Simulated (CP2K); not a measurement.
# SiSbH3F (SMILES [F][Sb][SiH3]) at PM6

What is the energy change on altering one bond length of SiSbH3F at PM6? Input form: an ASE script.

The results are computed with CP2K 2026.2.

5 further runs of the same task are left out: 2 that didn't finish, 3 set aside as unsound or not needed.

## (1) Starting point

SiSbH3F has 6 atoms, charge 0, and is taken as a doublet. As SMILES, `[F][Sb][SiH3]`. The coordinates come from a PBE0-D4/def2-TZVP relaxation.

Bond lengths: F1–Sb2 1.930 Å, Sb2–Si3 2.584 Å, Si3–H4 1.489 Å, Si3–H5 1.486 Å, Si3–H6 1.486 Å. Angles: F1–Sb2–Si3 92.8°, Sb2–Si3–H4 107.7°, Sb2–Si3–H5 110.6°, Sb2–Si3–H6 110.6°, H4–Si3–H5 109.3°, H4–Si3–H6 109.2°, H5–Si3–H6 109.4°.

## (2) Energy and forces at PM6

The input, run.py:

```python
import numpy as np
from ase import Atoms
from ase.calculators.cp2k import CP2K

atoms = Atoms(['F', 'Sb', 'Si', 'H', 'H', 'H'],
              positions=[(1.318400, -1.809300, 1.358700),
                         (-0.277900, -1.949500, 0.282800),
                         (-0.243200, 0.561400, -0.325900),
                         (-1.407700, 0.828000, -1.214900),
                         (1.011400, 0.907100, -1.044100),
                         (-0.358900, 1.398200, 0.897100)])
atoms.set_cell([12.7, 13.3, 12.6])
atoms.center()
template = """
&FORCE_EVAL
  METHOD QS
  &DFT
    MULTIPLICITY 2
    LSD T
    # Quickstep
    &QS
      METHOD PM6
      EPS_DEFAULT 1.0E-10
      &SE
        &COULOMB
          CUTOFF [angstrom] 50
          RC_RANGE [angstrom] 0
        &END COULOMB
        &EXCHANGE
          CUTOFF [angstrom] 50
          RC_RANGE [angstrom] 0
        &END EXCHANGE
      &END SE
    &END QS
    &POISSON
      PERIODIC NONE
      POISSON_SOLVER ANALYTIC
    &END POISSON
    # self-consistent field
    &SCF
      SCF_GUESS ATOMIC
      EPS_SCF 1.0E-06
      MAX_SCF 80
      &DIAGONALIZATION
        ALGORITHM STANDARD
      &END DIAGONALIZATION
      &MIXING
        METHOD DIRECT_P_MIXING
        ALPHA 0.4
      &END MIXING
    &END SCF
    # extra output
    &PRINT
      &MOMENTS
        PERIODIC F
        REFERENCE COM
        MAX_MOMENT 1
      &END MOMENTS
      &MO ON
        ENERGIES T
        OCCUPATION_NUMBERS T
        NDIGITS 6
        &EACH
          QS_SCF 0
        &END EACH
        ADD_LAST NUMERIC
      &END MO
      &HIRSHFELD OFF
      &END HIRSHFELD
    &END PRINT
  &END DFT
  # atoms, cell and kinds
  &SUBSYS
  &END SUBSYS
&END FORCE_EVAL
"""
calc = CP2K(command="cp2k.psmp -s", label="molecule", inp=template, basis_set=None, basis_set_file=None, potential_file=None, pseudo_potential=None, xc=None, cutoff=None, max_scf=None, charge=None, uks=False,
            force_eval_method=None, print_level="LOW", poisson_solver=None, stress_tensor=False)
atoms.calc = calc
print("E / eV:", round(atoms.get_potential_energy(), 6))
forces = atoms.get_forces()
print(np.array2string(forces, precision=5, suppress_small=True))
print("largest force / (eV/A): %.4f" % np.linalg.norm(forces, axis=1).max())
```

On the command line:

```bash
$ OMP_NUM_THREADS=1 python run.py
```

Log:

```text
E / eV: -711.666021
[[ 1.68221 -0.04734  1.18309]
 [-1.57472  0.20166 -1.14626]
 [-0.05616 -0.94407  0.19902]
 [-0.21782  0.20974 -0.2067 ]
 [ 0.21634  0.24319 -0.20343]
 [-0.04985  0.33682  0.17428]]
largest force / (eV/A): 2.0571
```

molecule.out:

```text
CP2K| version string:                                       CP2K version 2026.2
 CP2K| Input file name                                              molecule.inp

[... 19 lines left out ...]
 *** WARNING in qs_kind_types.F:2264 :: Information provided in the input ***
[... 5 lines left out ...]
 *** WARNING in qs_kind_types.F:2264 :: Information provided in the input ***
[... 86 lines left out ...]
  *** SCF run converged in    21 steps ***
[... 9 lines left out ...]
  Heat of formation [kcal/mol]:                               -64.16642635259947
[... 24 lines left out ...]
 SE_DIPOLE| Moment [a.u.]           0.88827566      -0.03561510       0.62682195
[... 1 line left out ...]
 SE_DIPOLE| Derivative [a.u.]       0.00000000       0.00000000       0.00000000
[... 27 lines left out ...]
 -------------------------------------------------------------------------------
```


## (3) The distorted shape at the same level

The input, calc.py:

```python
import numpy as np
from ase import Atoms
from ase.calculators.cp2k import CP2K

atoms = Atoms(['F', 'Sb', 'Si', 'H', 'H', 'H'],
              positions=[(1.314931, -2.060344, 1.419559),
                         (-0.281369, -2.200544, 0.343659),
                         (-0.243200, 0.561400, -0.325900),
                         (-1.407700, 0.828000, -1.214900),
                         (1.011400, 0.907100, -1.044100),
                         (-0.358900, 1.398200, 0.897100)])
atoms.set_cell([12.7, 13.6, 12.6])
atoms.center()
inp = """
&FORCE_EVAL
 METHOD Quickstep
 &DFT
  CHARGE 0
  MULTIPLICITY 2
  LSD T
  &QS
   METHOD PM6
   EPS_DEFAULT 1.0E-10
   &SE
    &COULOMB
     CUTOFF [angstrom] 50
     RC_RANGE [angstrom] 0
    &END COULOMB
    &EXCHANGE
     CUTOFF [angstrom] 50
     RC_RANGE [angstrom] 0
    &END EXCHANGE
   &END SE
  &END QS
  &POISSON
   PERIODIC NONE
   POISSON_SOLVER ANALYTIC
  &END POISSON
  &SCF
   SCF_GUESS ATOMIC
   EPS_SCF 1.0E-06
   MAX_SCF 80
   &DIAGONALIZATION
    ALGORITHM STANDARD
   &END DIAGONALIZATION
   &MIXING
    METHOD DIRECT_P_MIXING
    ALPHA 0.4
   &END MIXING
  &END SCF
  &PRINT
   &MOMENTS
    PERIODIC F
    REFERENCE COM
    MAX_MOMENT 1
   &END MOMENTS
   &MO ON
    ENERGIES T
    OCCUPATION_NUMBERS T
    NDIGITS 6
    &EACH
     QS_SCF 0
    &END EACH
    ADD_LAST NUMERIC
   &END MO
   &HIRSHFELD OFF
   &END HIRSHFELD
  &END PRINT
 &END DFT
 &SUBSYS
 &END SUBSYS
&END FORCE_EVAL
"""
cp2k = CP2K(command="cp2k.psmp -s", label="molecule", inp=inp, basis_set=None, basis_set_file=None, potential_file=None, pseudo_potential=None, xc=None, cutoff=None, max_scf=None, charge=None, uks=False,
            force_eval_method=None, print_level="LOW", poisson_solver=None, stress_tensor=False)
atoms.calc = cp2k
e = atoms.get_potential_energy()
f = atoms.get_forces()
print(f"energy = {e:.6f} eV")
print("forces (eV/angstrom):")
for s, v in zip(atoms.get_chemical_symbols(), f):
    print(f"{s:2s} {v[0]:10.5f} {v[1]:10.5f} {v[2]:10.5f}")
```

On the command line:

```bash
$ OMP_NUM_THREADS=1 python calc.py
```

Log:

```text
energy = -711.263312 eV
forces (eV/angstrom):
F     1.59727    0.02634    1.10532
Sb   -1.49425    2.52379   -1.67541
Si   -0.08519   -2.92576    0.67775
H    -0.16902    0.10148   -0.14517
H     0.18972    0.09697   -0.14341
H    -0.03852    0.17718    0.18092
```

molecule.out:

```text
CP2K| version string:                                       CP2K version 2026.2
 CP2K| Input file name                                              molecule.inp

[... 19 lines left out ...]
 *** WARNING in qs_kind_types.F:2264 :: Information provided in the input ***
[... 5 lines left out ...]
 *** WARNING in qs_kind_types.F:2264 :: Information provided in the input ***
[... 86 lines left out ...]
  *** SCF run converged in    21 steps ***
[... 9 lines left out ...]
  Heat of formation [kcal/mol]:                               -54.87972867248590
[... 24 lines left out ...]
 SE_DIPOLE| Moment [a.u.]           0.86568472      -0.02077474       0.60742514
[... 1 line left out ...]
 SE_DIPOLE| Derivative [a.u.]       0.00000000       0.00000000       0.00000000
[... 27 lines left out ...]
 -------------------------------------------------------------------------------
```


## (4) Results

At PM6:

```
                                                           quantity           value
                                          first shape: total energy    -26.15325 Eh
                                         first shape: dipole moment          2.76 D
                    first shape: HOMO energy (highest over α and β)        -9.52 eV
                                     first shape: heat of formation  -64.2 kcal/mol
                                      distorted shape: total energy    -26.13845 Eh
                                     distorted shape: dipole moment          2.69 D
                distorted shape: HOMO energy (highest over α and β)        -9.38 eV
                                 distorted shape: heat of formation  -54.9 kcal/mol
energy change with the Sb2–Si3 bond stretched from 2.584 to 2.842 Å        0.403 eV
```

What this shows: With the Sb2–Si3 bond stretched from 2.584 to 2.842 Å the energy rises by 0.40 eV (38.9 kJ/mol). The first shape isn't relaxed at this level, so the change isn't measured from a minimum.

Run times: two timed runs behind this (inputs of 6 atoms) took 1.2 s of wall time each, on one thread of Arm Neoverse N1. The hosts were shared, so the times are rough.
